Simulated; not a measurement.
# GaN: the cost of one run

Program: an electronic-structure code. Level of theory: DFT PBE, scalar-relativistic, plane waves, PAW. These are calculated values, not measurements.

1 further run of the same task is left out (it didn't finish).

## 1. Starting point

The structure is monoclinic, space group C2 (No. 5). The conventional cell has a = 4.796 Å, b = 2.614 Å, c = 4.482 Å, α = 90.00°, β = 107.44°, γ = 90.00°. Around Ga (site symmetry 1) lie 3 Ga at 1.89 Å and 3 N at 1.89 to 1.91 Å. N (site symmetry 1) has 3 N at 1.77 to 1.90 Å and 3 Ga at 1.89 to 1.91 Å as nearest neighbours.

Cell or atoms stand a little off a more symmetric structure (R-3m at a tolerance of 0.3 Å), so results at this geometry aren't those of that ideal crystal.

Structure file:

```cif
data_structure
_symmetry_space_group_name_H-M 'P 1'
_symmetry_Int_Tables_number 1
_cell_length_a 2.7310
_cell_length_b 2.7310
_cell_length_c 4.4821
_cell_angle_alpha 105.262
_cell_angle_beta 105.262
_cell_angle_gamma 57.174
_cell_volume 26.80
loop_
_atom_site_label
_atom_site_type_symbol
_atom_site_fract_x
_atom_site_fract_y
_atom_site_fract_z
_atom_site_occupancy
Ga1 Ga 0.99987 0.74741 0.12617 1
Ga2 Ga 0.25259 0.00013 0.87383 1
N1 N 0.50486 0.25858 0.61794 1
N2 N 0.74142 0.49514 0.38206 1
```

The cell is invented: 5-, 6-connected net, elements by coordination (C2, No. 5). The dimensions are guesses.

## 2. A first look at the guess

input.yaml

```yaml
crystal:
  lattice:
    - [2.39808048, -1.30676838, 0.0]
    - [2.39808048, 1.30676838, 0.0]
    - [-1.34365149, 0.0, 4.27597343]
  atoms:
    - { symbol: Ga, position: [0.99986798, 0.74740702, 0.12617201] }
    - { symbol: Ga, position: [0.25259298, 0.00013202, 0.87382799] }
    - { symbol: "N", position: [0.50485599, 0.258582, 0.61794001] }
    - { symbol: "N", position: [0.741418, 0.49514401, 0.38205999] }
basis:
  ecutwfc: 420
kpoints:
  mp_grid: { grid: [8, 8, 4] }
hamiltonian:
  xc: pbe
scf:
  occupations: { method: gaussian, width: 0.1 }
  lower_state_search: "off"
output:
  forces: true
  stress: true
  eigenvalues: true
```

On the command line:

```
> dft run input.yaml --threads 1 --pin off --max-ram 2560MiB --backend cpu --events-out ev --progress --plain --runs-dir out
```

What time and memory should one allow on 1 thread of Arm Neoverse V1, shared host?

About 7.6 s, with a peak of 0.32 GiB.
